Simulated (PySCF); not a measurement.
# SiHCl2O (SMILES O[Si](Cl)Cl) at 5 levels

Wanted: a comparison of 5 runs (UHF/def2-SVP, UPBE/STO-3G, UB3LYP/6-31G*, UPBE0/6-31G*, UBLYP/pcseg-2) of SiHCl2O. Input form: a Python script.

The calculation is run with PySCF 2.14.0.

## (1) The system as given

The species is SiHCl2O (5 atoms), meant as a doublet with charge 0. SMILES: `O[Si](Cl)Cl`. Geometry: relaxed at GFN2-xTB. This is one conformer, not always the lowest.

Bond lengths: O1–Si2 1.625 Å, Si2–Cl3 2.040 Å, Si2–Cl4 2.014 Å, O1–H5 0.955 Å. Angles: O1–Si2–Cl3 108.8°, O1–Si2–Cl4 104.5°, Cl3–Si2–Cl4 112.5°, Si2–O1–H5 124.3°.

## (2) Energy and forces at UHF/def2-SVP (run 1)

Input file job.py:

```python
from pyscf import gto

mol = gto.M(
    atom='''
O     -0.189067     2.195711    -0.209344
Si    -0.783839    -0.675974     0.702846
Cl     2.556289    -2.510690     1.288699
Cl    -2.792146    -2.188605    -2.154099
H      1.208744     3.179559     0.371879
''',
    basis='def2-svp',
    max_memory=1860,
    verbose=4,
    spin=1,
    unit='bohr',
)

mf = mol.UHF()
mf.conv_tol = 1e-10
mf.kernel()
if not mf.converged:
    mf = mf.newton().run(mf.mo_coeff, mf.mo_occ)

e_tot = mf.e_tot
print(f'total energy: {e_tot:.8f} hartree')
grad = mf.nuc_grad_method().kernel()
mf.analyze()
```

Launch:

```console
$ OMP_NUM_THREADS=1 python job.py
```

Standard output:

```text
PySCF version 2.14.0

[... 90 lines left out ...]
total energy: -1283.04210985 hartree
[... 13 lines left out ...]
Nuclear Repulsion Energy =             267.994295350423499
[... 1 line left out ...]
Two-electron Energy =                  758.219797998238846
[... 1 line left out ...]
DFT Exchange-Correlation Energy =      -84.255980921501191
[... 4 lines left out ...]
MO #2   energy= -104.797645177851  | -104.796248133936  occ= 1 | 1
[... 2 lines left out ...]
MO #73  energy= 4.06262030601856   | 4.06573904807186   occ= 0 | 0
[... 97 lines left out ...]
Dipole moment(X, Y, Z, Debye):  0.66824,  1.32411,  1.48016
```

Run time: 2.9 s. Hardware: 1 thread of Arm Neoverse V2, shared host; peak memory 0.15 GiB.

## (3) Energy and gradient at UPBE/STO-3G (run 2)

Input file calc.py:

```python
# O[Si](Cl)Cl
from pyscf import gto, dft

mol = gto.M(
    atom='''
O     -0.189067     2.195711    -0.209344
Si    -0.783839    -0.675974     0.702846
Cl     2.556289    -2.510690     1.288699
Cl    -2.792146    -2.188605    -2.154099
H      1.208744     3.179559     0.371879
''',
    max_memory=1860,
    basis='sto-3g',
    charge=0,
    verbose=4,
    spin=1,
    unit='bohr',
)

calc0 = dft.UKS(mol)
calc0.xc = 'pbe'
calc0.grids.level = 5
calc0.conv_tol = 1e-10
calc0.kernel()
if not calc0.converged:
    calc0 = calc0.newton().run(calc0.mo_coeff, calc0.mo_occ)

e_tot = calc0.e_tot
print('E = %.10f Eh' % e_tot)
grad = calc0.nuc_grad_method().kernel()
calc0.analyze()
```

Launch:

```console
$ OMP_NUM_THREADS=1 python calc.py
```

Standard output:

```text
PySCF version 2.14.0

[... 104 lines left out ...]
converged SCF energy = -1270.69563753321  <S^2> = 0.75067331  2S+1 = 2.0006732
[... 15 lines left out ...]
Nuclear Repulsion Energy =             267.994295350423499
[... 1 line left out ...]
Two-electron Energy =                  757.067329032336488
[... 1 line left out ...]
DFT Exchange-Correlation Energy =      -85.833218787308411
[... 4 lines left out ...]
MO #2   energy= -99.5457761078702  | -99.5451500601863  occ= 1 | 1
[... 2 lines left out ...]
MO #33  energy= 0.357955532084807  | 0.367039747689218  occ= 0 | 0
[... 57 lines left out ...]
Dipole moment(X, Y, Z, Debye):  0.33208,  2.81711,  1.59842
```

It took 11 s on 1 thread of Arm Neoverse V2, shared host; peak memory 0.4 GiB.

Runs 3 to 4 aren't shown in full; the table further down has their settings and results.

## (4) Energy and gradient at UBLYP/pcseg-2 (run 5)

Input file input.py:

```python
from pyscf import gto, dft

mol = gto.M(
    atom='''
O   -0.100050   1.161920  -0.110780
Si  -0.414790  -0.357710   0.371930
Cl   1.352730  -1.328600   0.681950
Cl  -1.477540  -1.158160  -1.139900
H    0.639640   1.682550   0.196790
''',
    basis='pcseg-2',
    spin=1,
    max_memory=1860,
    verbose=4,
)

myscf = dft.UKS(mol, xc='blyp')
myscf.grids.level = 5
myscf.conv_tol = 1e-10
myscf.kernel()
if not myscf.converged:
    myscf = myscf.newton().run(myscf.mo_coeff, myscf.mo_occ)

e_final = myscf.e_tot
print('Final energy', e_final)
grad = myscf.nuc_grad_method().kernel()
dip = myscf.dip_moment()
pop, q = myscf.mulliken_pop()
```

Launch:

```console
$ OMP_NUM_THREADS=1 python input.py
```

Standard output:

```text
PySCF version 2.14.0

[... 109 lines left out ...]
converged SCF energy = -1285.90830277897  <S^2> = 0.75126161  2S+1 = 2.0012612
Final energy -1285.9083027789657
[... 12 lines left out ...]
Dipole moment(X, Y, Z, Debye):  0.75725,  1.27433,  0.99424
[... 11 lines left out ...]
charge of  4H =      0.20562  (     0.40074      0.39365 )
```

It took 98 s on 1 thread of Arm Neoverse V2, shared host; peak memory 1.7 GiB.

## (5) The series

| run | level | integration grid | energy (Eh) | dipole moment (D) | HOMO energy (eV) | LUMO energy (eV) | wall time |
| --- | --- | --- | --- | --- | --- | --- | --- |
| 1 | UHF/def2-SVP | – | -1283.042110 | 2.10 | -9.69 | 1.17 | 2.9 s |
| 2 | UPBE/STO-3G | 5 | -1270.695638 | 3.26 | -2.59 | -1.42 | 11 s |
| 3 | UB3LYP/6-31G* (spherical functions) | 5 | -1285.786390 | 2.12 | -6.34 | -3.29 | 30 s |
| 4 | UPBE0/6-31G* (spherical functions) | 5 | -1285.244844 | 2.16 | -6.67 | -2.92 | 29 s |
| 5 | UBLYP/pcseg-2 | 5 | -1285.908303 | 1.78 | -5.29 | -3.88 | 98 s |

## (6) Outcome

```
                                 quantity           value
                      run 5: total energy  -1285.90830 Eh
                     run 5: dipole moment          1.78 D
run 5: HOMO energy (highest over α and β)        -5.29 eV
 run 5: LUMO energy (lowest over α and β)        -3.88 eV
                              run 5: ⟨S²⟩           0.751
          run 5: largest force on an atom      1.274 eV/Å
```

What this shows: The dipole moment (its size) runs from 1.78 D (UBLYP/pcseg-2) to 3.26 D (UPBE/STO-3G). The two ends differ in method and basis. Totals of different functionals can't be ranked against each other. In run 2 the basis is minimal, so the values are rough. All runs together took 2.9 min, the longest 98 s.
